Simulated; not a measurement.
# HfSi3B2: candidate structures, part 3 of 4

Which of 2 starting structures gives the lowest energy for HfSi3B2? Each is relaxed alike.

DFT PBE, scalar-relativistic, plane waves, PAW. Earlier steps stand in the parts before.

### Step 7. A loose first relaxation (candidate B)

File input.yaml:

```yaml
crystal:
  lattice:
    - [5.1940462537, 0.0, 0.0]
    - [-2.5970231269, 4.4981760041, 0.0]
    - [0.0, 0.0, 3.2501511239]
  atoms:
    - { symbol: Hf, position: [0.0, 0.0, 0.0] }
    - { symbol: Si, position: [0.5, 0.0, 0.5] }
    - { symbol: Si, position: [0.5, 0.5, 0.5] }
    - { symbol: Si, position: [0.0, 0.5, 0.5] }
    - { symbol: B, position: [0.3333333333, 0.6666666667, 0.0] }
    - { symbol: B, position: [0.6666666667, 0.3333333333, 0.0] }
basis:
  ecutwfc: 420
kpoints:
  mp_grid: { grid: [6, 6, 6] }
hamiltonian:
  xc: pbe
scf:
  occupations: { method: gaussian, width: 0.1 }
  lower_state_search: "off"
output:
  forces: true
  stress: true
  eigenvalues: true
relax:
  adjacent_minimum: "off"
  f_tol: 0.04
  max_steps: 70
  cell: { stress_tol: 0.4 }
```

Command:

```
> dft run input.yaml --threads 1 --pin off --max-ram 2560MiB --backend cpu --events-out ev --progress --plain --runs-dir out
```

Standard output:

```text
Warning: RAYON_NUM_THREADS=1 ignored (pool sized by the plan → 1); use --threads N
Engine: dft, aarch64-unknown-linux-gnu
Pseudopotentials: kind: paw
Pseudopotential: Hf, paw, valence charge 26, recommended cutoff 420 eV (normal), Hf.paw
Pseudopotential: Si, paw, valence charge 4, recommended cutoff 420 eV (normal), Si.paw
Pseudopotential: B, paw, valence charge 3, recommended cutoff 420 eV (normal), B.paw
Functional definition: PBE
  parameter kappa = 0.804
  parameter beta = 0.06672455060314922
  exchange = pbe_x(kappa = kappa, mu = beta*pi^2/3)
  correlation = pbe_c(beta = beta)
Crystal: 6 atoms, lattice volume = 75.936 Å³
Basis set: ecut = 420 eV, 1481 PW (Γ), exchange–correlation on 72×72×48 points (8 copies of the dense FFT grid, shifted against one another)
Bands: 28, of which v1, the nominal top of the filled ones, is band 22 counted from 1 (21 counted from 0)
Symmetry: 24 space group operations
Space group: P6/mmm (ITA 191), of the structure as read, at distance tolerance 4.2e-5 Å
k-points: 28 of 216
Non-local potential: Hf, projectors of the file, l = 0: 3, l = 1: 2, l = 2: 2, l = 3: 3
Non-local potential: Si, projectors of the file, l = 0: 2, l = 1: 2, l = 2: 2
Non-local potential: B, projectors of the file, l = 0: 2, l = 1: 2, l = 2: 1
PAW form: soft (Blöchl's): semilocal exchange-correlation on the pseudo side does not see the compensation charge
PAW one-centre angular grid: Hf, 590 points (default); XC on 64 Gauss nodes
PAW one-centre angular grid: Si, 110 points (default); XC on 64 Gauss nodes
PAW one-centre angular grid: B, 110 points (default); XC on 64 Gauss nodes
Initial density: superposition of atomic densities (neutral atoms: chi_scale 0, normalization atom), corrected by the library's trained network
Initial wavefunctions: pseudopotential atomic-orbital guess
Functional: x = pbe(κ = 0.804, μ = 0.2195149727645171), c = pbe(β = 0.06672455060314922)
SCF iter   1: F=—  HF=-17938.412778 eV  |F-HF|=—  |Δ(HF+E_count)|=         —  Δρ=8.15e-3  dr2=1.83e-1  ethr=1.77e-3  ⟨swp⟩=5.4  Hψ=3294  notcnv=0
preconditioner: auto → Kerker (q_TF=auto, 2.491 Å⁻¹)  [metal: Δε(μ)=0.059 eV  Ē_g=10.606 eV  σ=0.100 eV  W_gap=0.31  n_scr=26 (ndim 8)  ℏωp=25.6 eV  f_vac=0.000  D(μ)=4.41/eV (n_scr^D=44)]
SCF iter   2: F=—  HF=-17938.388031 eV  |F-HF|=—  |Δ(HF+E_count)|=   2.47e-2  Δρ=3.37e-3  dr2=2.37e-2  ethr=4.15e-4  ⟨swp⟩=1.1  Hψ=1013  notcnv=0
SCF iter   3: F=—  HF=-17938.384242 eV  |F-HF|=—  |Δ(HF+E_count)|=   3.79e-3  Δρ=1.24e-3  dr2=2.05e-3  ethr=5.38e-5  ⟨swp⟩=2.0  Hψ=1193  notcnv=0  defer=2
SCF iter   4: F=—  HF=-17938.383560 eV  |F-HF|=—  |Δ(HF+E_count)|=   6.83e-4  Δρ=7.84e-4  dr2=4.75e-4  ethr=4.65e-6  ⟨swp⟩=2.0  Hψ=1354  notcnv=0  defer=3
SCF iter   5: F=—  HF=-17938.383445 eV  |F-HF|=—  |Δ(HF+E_count)|=   1.14e-4  Δρ=1.26e-4  dr2=1.66e-5  ethr=1.08e-6  ⟨swp⟩=2.7  Hψ=1354  notcnv=0  defer=3
SCF iter   6: F=—  HF=-17938.383424 eV  |F-HF|=—  |Δ(HF+E_count)|=   2.15e-5  Δρ=3.14e-5  dr2=1.33e-6  ethr=3.78e-8  ⟨swp⟩=2.0  Hψ=1378  notcnv=0  defer=13
SCF iter   7: F=—  HF=-17938.383424 eV  |F-HF|=—  |Δ(HF+E_count)|=   3.40e-7  Δρ=9.28e-6  dr2=1.52e-7  ethr=3.01e-9  ⟨swp⟩=2.0  Hψ=1363  notcnv=0  defer=13
SCF iter   8: F=-17938.383424 eV  HF=-17938.383424 eV  |F-HF|=6.14e-9  |Δ(HF+E_count)|=   2.65e-8  Δρ=2.33e-6  dr2=8.17e-9  ethr=2.27e-10  ⟨swp⟩=7.5  Hψ=2920  notcnv=0
SCF 1 converged in 8 iterations: F = -17938.383424 eV  dr2 = 8.17e-9
relax step   1: F+E_penalty+E_count = -17938.38342354 eV  Δ(F+E_penalty+E_count) = +0.000e0 eV  max|allowed force component| = 3.007e-17 eV/Å  Δτ_max = 0.0000 Å  P = -9.043 GPa  Ω = 75.936 Å³  (8 SCF iters, dr2 threshold 1.00e-7 eV, accepted)
Crystal: 6 atoms, lattice volume = 72.199 Å³
Basis set: ecut = 420 eV, 1409 PW (Γ), exchange–correlation on 72×72×48 points (8 copies of the dense FFT grid, shifted against one another)
Initial density: handed on by an earlier stage of this run
Initial wavefunctions: those handed on with the density
iter 1 solved again at ethr=1.07e-4 eV; its pass at ethr=3.10e-3 eV (dr2=4.69e-2 eV) is discarded
SCF iter   1: F=—  HF=-17938.547148 eV  |F-HF|=—  |Δ(HF+E_count)|=         —  Δρ=6.65e-3  dr2=4.73e-2  ethr=1.07e-4  ⟨swp⟩=1.0  Hψ=4082  notcnv=0
preconditioner: auto → Kerker (q_TF=auto, 2.512 Å⁻¹)  [metal: Δε(μ)=0.031 eV  Ē_g=10.741 eV  σ=0.100 eV  W_gap=0.17  n_scr=26 (ndim 8)  ℏωp=26.2 eV  f_vac=0.000  D(μ)=4.94/eV (n_scr^D=56)]
SCF iter   2: F=—  HF=-17938.535148 eV  |F-HF|=—  |Δ(HF+E_count)|=   1.20e-2  Δρ=2.95e-3  dr2=8.77e-3  ethr=1.07e-4  ⟨swp⟩=2.3  Hψ=1058  notcnv=0
SCF iter   3: F=—  HF=-17938.532296 eV  |F-HF|=—  |Δ(HF+E_count)|=   2.85e-3  Δρ=5.59e-4  dr2=2.46e-4  ethr=1.99e-5  ⟨swp⟩=2.1  Hψ=1183  notcnv=0
SCF iter   4: F=—  HF=-17938.532126 eV  |F-HF|=—  |Δ(HF+E_count)|=   1.70e-4  Δρ=3.38e-4  dr2=1.04e-4  ethr=5.59e-7  ⟨swp⟩=2.1  Hψ=1395  notcnv=0
SCF iter   5: F=—  HF=-17938.532054 eV  |F-HF|=—  |Δ(HF+E_count)|=   7.28e-5  Δρ=1.24e-4  dr2=1.34e-5  ethr=2.36e-7  ⟨swp⟩=2.0  Hψ=1300  notcnv=0
SCF iter   6: F=-17938.532045 eV  HF=-17938.532045 eV  |F-HF|=4.68e-7  |Δ(HF+E_count)|=   8.48e-6  Δρ=2.13e-5  dr2=4.39e-7  ethr=1.36e-9  ⟨swp⟩=3.9  Hψ=3823  notcnv=0
SCF 2 converged in 6 iterations: F = -17938.532045 eV  dr2 = 4.39e-7
relax step   2: F+E_penalty+E_count = -17938.53204476 eV  Δ(F+E_penalty+E_count) = -1.486e-1 eV  max|allowed force component| = 3.238e-17 eV/Å  Δτ_max = 0.0000 Å  P = -2.865 GPa  Ω = 72.199 Å³  energy of the carried Pulay correction = +1.936e-3 eV  (6 SCF iters, dr2 threshold 6.00e-7 eV, accepted)
Crystal: 6 atoms, lattice volume = 70.374 Å³
Basis set: ecut = 420 eV, 1361 PW (Γ), exchange–correlation on 72×72×48 points (8 copies of the dense FFT grid, shifted against one another)
iter 1 solved again at ethr=2.12e-5 eV; its pass at ethr=3.10e-3 eV (dr2=9.32e-3 eV) is discarded
SCF iter   1: F=—  HF=-17938.552300 eV  |F-HF|=—  |Δ(HF+E_count)|=         —  Δρ=3.11e-3  dr2=9.22e-3  ethr=2.12e-5  ⟨swp⟩=1.1  Hψ=3990  notcnv=0
preconditioner: auto → Kerker (q_TF=auto, 2.523 Å⁻¹)  [metal: Δε(μ)=0.046 eV  Ē_g=10.861 eV  σ=0.100 eV  W_gap=0.25  n_scr=26 (ndim 8)  ℏωp=26.6 eV  f_vac=0.000  D(μ)=4.83/eV (n_scr^D=56)]
SCF iter   2: F=—  HF=-17938.549950 eV  |F-HF|=—  |Δ(HF+E_count)|=   2.35e-3  Δρ=1.49e-3  dr2=1.99e-3  ethr=2.10e-5  ⟨swp⟩=1.9  Hψ=967  notcnv=0
SCF iter   3: F=—  HF=-17938.549280 eV  |F-HF|=—  |Δ(HF+E_count)|=   6.70e-4  Δρ=2.52e-4  dr2=4.28e-5  ethr=4.53e-6  ⟨swp⟩=2.0  Hψ=1236  notcnv=0
SCF iter   4: F=—  HF=-17938.549242 eV  |F-HF|=—  |Δ(HF+E_count)|=   3.75e-5  Δρ=1.36e-4  dr2=1.32e-5  ethr=9.73e-8  ⟨swp⟩=2.1  Hψ=1397  notcnv=0
SCF iter   5: F=—  HF=-17938.549224 eV  |F-HF|=—  |Δ(HF+E_count)|=   1.85e-5  Δρ=3.70e-5  dr2=1.36e-6  ethr=3.00e-8  ⟨swp⟩=2.1  Hψ=1402  notcnv=0
SCF iter   6: F=-17938.549224 eV  HF=-17938.549224 eV  |F-HF|=1.80e-8  |Δ(HF+E_count)|=   2.90e-7  Δρ=6.31e-6  dr2=2.94e-8  ethr=1.36e-9  ⟨swp⟩=5.2  Hψ=3342  notcnv=0
SCF 3 converged in 6 iterations: F = -17938.549224 eV  dr2 = 2.94e-8
relax step   3: F+E_penalty+E_count = -17938.54922359 eV  Δ(F+E_penalty+E_count) = -1.718e-2 eV  max|allowed force component| = 2.313e-17 eV/Å  Δτ_max = 0.0000 Å  P = +0.088 GPa  Ω = 70.374 Å³  energy of the carried Pulay correction = +2.912e-3 eV  (6 SCF iters, dr2 threshold 6.00e-7 eV, accepted)
Initial wavefunctions: pseudopotential atomic-orbital guess (no wavefunctions were taken with the density)
iter 1 solved again at ethr=1.80e-7 eV; its pass at ethr=3.10e-3 eV (dr2=7.94e-5 eV) is discarded
SCF iter   1: F=—  HF=-17938.546958 eV  |F-HF|=—  |Δ(HF+E_count)|=         —  Δρ=9.68e-5  dr2=7.52e-7  ethr=1.80e-7  ⟨swp⟩=3.0  Hψ=5333  notcnv=0
preconditioner: auto → Kerker (q_TF=auto, 2.523 Å⁻¹)  [metal: Δε(μ)=0.048 eV  Ē_g=10.864 eV  σ=0.100 eV  W_gap=0.26  n_scr=26 (ndim 8)  ℏωp=26.6 eV  f_vac=0.000  D(μ)=4.92/eV (n_scr^D=56)]
SCF iter   2: F=—  HF=-17938.546932 eV  |F-HF|=—  |Δ(HF+E_count)|=   2.69e-5  Δρ=6.14e-5  dr2=1.01e-6  ethr=1.71e-9  ⟨swp⟩=2.9  Hψ=1498  notcnv=0
SCF iter   3: F=—  HF=-17938.546932 eV  |F-HF|=—  |Δ(HF+E_count)|=   4.82e-7  Δρ=3.51e-5  dr2=1.76e-7  ethr=1.71e-9  ⟨swp⟩=2.0  Hψ=1326  notcnv=0
SCF iter   4: F=—  HF=-17938.546932 eV  |F-HF|=—  |Δ(HF+E_count)|=   3.94e-7  Δρ=7.21e-6  dr2=6.52e-9  ethr=4.01e-10  ⟨swp⟩=2.0  Hψ=1256  notcnv=0
SCF iter   5: F=-17938.546932 eV  HF=-17938.546932 eV  |F-HF|=4.18e-10  |Δ(HF+E_count)|=   1.81e-8  Δρ=1.37e-6  dr2=2.87e-10  ethr=8.73e-12  ⟨swp⟩=4.3  Hψ=2797  notcnv=0
SCF 4 converged in 5 iterations: F = -17938.546932 eV  dr2 = 2.87e-10
relax step   4: F+E_penalty+E_count = -17938.54693240 eV  Δ(F+E_penalty+E_count) = +2.291e-3 eV  max|allowed force component| = 2.544e-17 eV/Å  Δτ_max = 0.0000 Å  P = +0.053 GPa  Ω = 70.374 Å³  stress off target by 1.91e-1 GPa  SCF on the basis re-selected at this cell (its energy is not comparable with the rows above)  (5 SCF iters)
basis re-selected at this cell: Δ(F+E_penalty+E_count) = +2.291e-3 eV, ΔP = -0.035 GPa vs the last step (what re-selecting the basis moved, of the pressure what is left beyond the Pulay correction that the steps carried, after the strain that the cell walked since its last selection, with what the two solves' SCF thresholds leave and, on support functions, any second-order correction that the steps lacked; it is no measure of the basis error at this ecutwfc). This SCF's stress stands 1.91e-1 GPa from its target on what of the cell is left free (relax.cell.stress_tol is 4.00e-1 GPa) and its largest allowed force component is 2.54e-17 eV/Å (relax.f_tol is 4.00e-2 eV/Å): within both
SCF converged after 5 iterations
Free energy (F): -17938.546932 eV
Harris-Foulkes:  -17938.546932 eV  (|F-HF|=4.18e-10)
Internal energy: -17938.522341 eV  (E = F + TS)
E sigma→0 (E₀):  -17938.534637 eV
Entropy (-TS):   -0.024592 eV (-4.099 meV/atom)
Fermi energy:    15.592918 eV
--- Per-component energies (eV) ---
  E_band       = 69.290512
  E_kinetic    = 655.141543
  E_local      = -6727.133970  (includes V_loc(G=0)·N_el)
  E_nonlocal   = -1148.487342
  E_hartree    = 3183.212801
  E_xc         = -535.777572
  E_vxc        = -491.086736  (∫ρ·V_xc dr)
  E_paw        = -8620.776692  (= ΣΔE_a)
  E_vpaw       = 1414.431144  (= ΣTr[D̂ρ^β])
  E_aug_tail   = 0.000011  (compensation charges beyond the density's cutoff)
  E_ewald      = -4744.701119
  E_smearing   = -0.024592  (= −TS)
  E_closure    = 0.000000  (closes the sum)
  Σ components = -17938.546932   (vs F -17938.546932, Δ=0.00e0)
--- Forces (eV/Å), atoms counted from 1 ---
  atom   1  Hf    -0.00000000     0.00000000     0.00000000
  atom   2  Si    -0.00000000     0.00000000     0.00000000
  atom   3  Si     0.00000000     0.00000000     0.00000000
  atom   4  Si    -0.00000000     0.00000000     0.00000000
  atom   5  B     -0.00000000    -0.00000000     0.00000000
  atom   6  B      0.00000000     0.00000000    -0.00000000
  max |Σ_I F_I| component: 1.39e-17 eV/Å
--- Stress (GPa, compression-positive) ---
       -0.015440       0.000000      -0.000000
        0.000000      -0.015440      -0.000000
       -0.000000      -0.000000       0.190845
  P = ⅓ Tr σ = 0.0533 GPa (0.533 kbar)
--- Band table (eV; the first three rows and the last of 28) ---
  k-point 0: bands = ["-46.8452", "-15.6223", "-15.6223", "-15.1508", "0.1820", "3.1120", "3.1286", "3.1841", "3.1841", "3.1992", "3.1992", "3.2471", "5.2669", "6.5769", "6.5769", "9.9407", "9.9407", "11.6337", "11.8836", "14.7516", "15.5365", "17.6615", "17.6615", "18.5605", "18.7172", "18.7172", "19.1542", "19.1542"]
  k-point 1: bands = ["-46.8402", "-15.6093", "-15.6093", "-15.2622", "0.5599", "3.1161", "3.1291", "3.1796", "3.1796", "3.2071", "3.2071", "3.2350", "5.5501", "6.9692", "6.9692", "9.2031", "10.0810", "10.0810", "12.9202", "13.1722", "16.2335", "16.2335", "16.2562", "16.2562", "17.3536", "18.9053", "18.9053", "19.8544"]
  k-point 2: bands = ["-46.8301", "-15.5833", "-15.5833", "-15.4788", "1.6473", "3.1229", "3.1299", "3.1713", "3.1713", "3.2163", "3.2234", "3.2234", "6.2526", "6.3438", "8.1163", "8.1163", "10.3859", "10.3859", "10.8194", "12.9686", "12.9686", "14.7882", "14.8353", "14.8353", "18.7749", "19.2508", "19.2508", "21.0399"]
  k-point 27: bands = ["-46.8250", "-15.5821", "-15.5741", "-15.5741", "3.1268", "3.1300", "3.1612", "3.1612", "3.2027", "3.2288", "3.2288", "4.2515", "4.2515", "6.0611", "6.0611", "8.8148", "8.8458", "11.7717", "11.7717", "13.2507", "13.2507", "16.3271", "16.8399", "16.9280", "17.7352", "17.7352", "18.3222", "18.3222"]
--- Relaxed structure (3 steps of the walk, 3 accepted, 1 SCFs on fresh bases) ---
  F+E_penalty+E_count = -17938.54693240 eV   max|allowed force component| = 2.544e-17 eV/Å   (the final SCF, on the basis selected at the relaxed cell)
  cell:  # Å, volume = 70.3740 Å³
    - [5.065854161822517, 2.8154952819923705e-11, 0.0]
    - [-2.5329270809356417, 4.387158395991347, 0.0]
    - [0.0, 0.0, 3.166476782482441]
  atoms:
    - { symbol: Hf, position: [1.3293051513068911e-33, 1.7839915765655638e-34, 0.0] }
    - { symbol: Si, position: [0.49999999999999994, 0.0, 0.5] }
    - { symbol: Si, position: [0.5, 0.5000000000000001, 0.5] }
    - { symbol: Si, position: [0.0, 0.5, 0.5] }
    - { symbol: B, position: [0.33333333333333337, 0.6666666666666669, 0.0] }
    - { symbol: B, position: [0.6666666666666667, 0.33333333333333337, 0.0] }
```

It took 17 s on 1 thread of Arm Neoverse V2, shared host; peak memory 0.38 GiB.

Step by step:

| step | energy from step 1 (eV/cell) | largest force component (eV/Å) | pressure (GPa) | volume (Å³) |
| --- | --- | --- | --- | --- |
| 1 | 0.0000 | 0.0000 | -9.04 | 75.94 |
| 2 | -0.1486 | 0.0000 | -2.87 | 72.20 |
| 3 | -0.1658 | 0.0000 | 0.09 | 70.37 |
| 4 | -0.1635 | 0.0000 | 0.05 | 70.37 |

Step 1 is the start. Step 4 repeats the geometry before it on a plane-wave basis chosen anew for that cell, so its energy need not be comparable with the rows above.

|  | before | after | change |
| --- | --- | --- | --- |
| a (Å) | 5.194 | 5.066 | -2.5 % |
| b (Å) | 5.194 | 5.066 | -2.5 % |
| c (Å) | 3.250 | 3.166 | -2.6 % |
| volume (Å³/atom) | 12.66 | 11.73 | -7.3 % |
| shortest distance (Å) | 2.211 | 2.155 | -2.5 % |
| space group (0.01 Å) | P6/mmm | P6/mmm | same |

Forces and stress were held to the start's 24 operations: a distortion of lower symmetry was not tested.

[end of part 3 of 4]
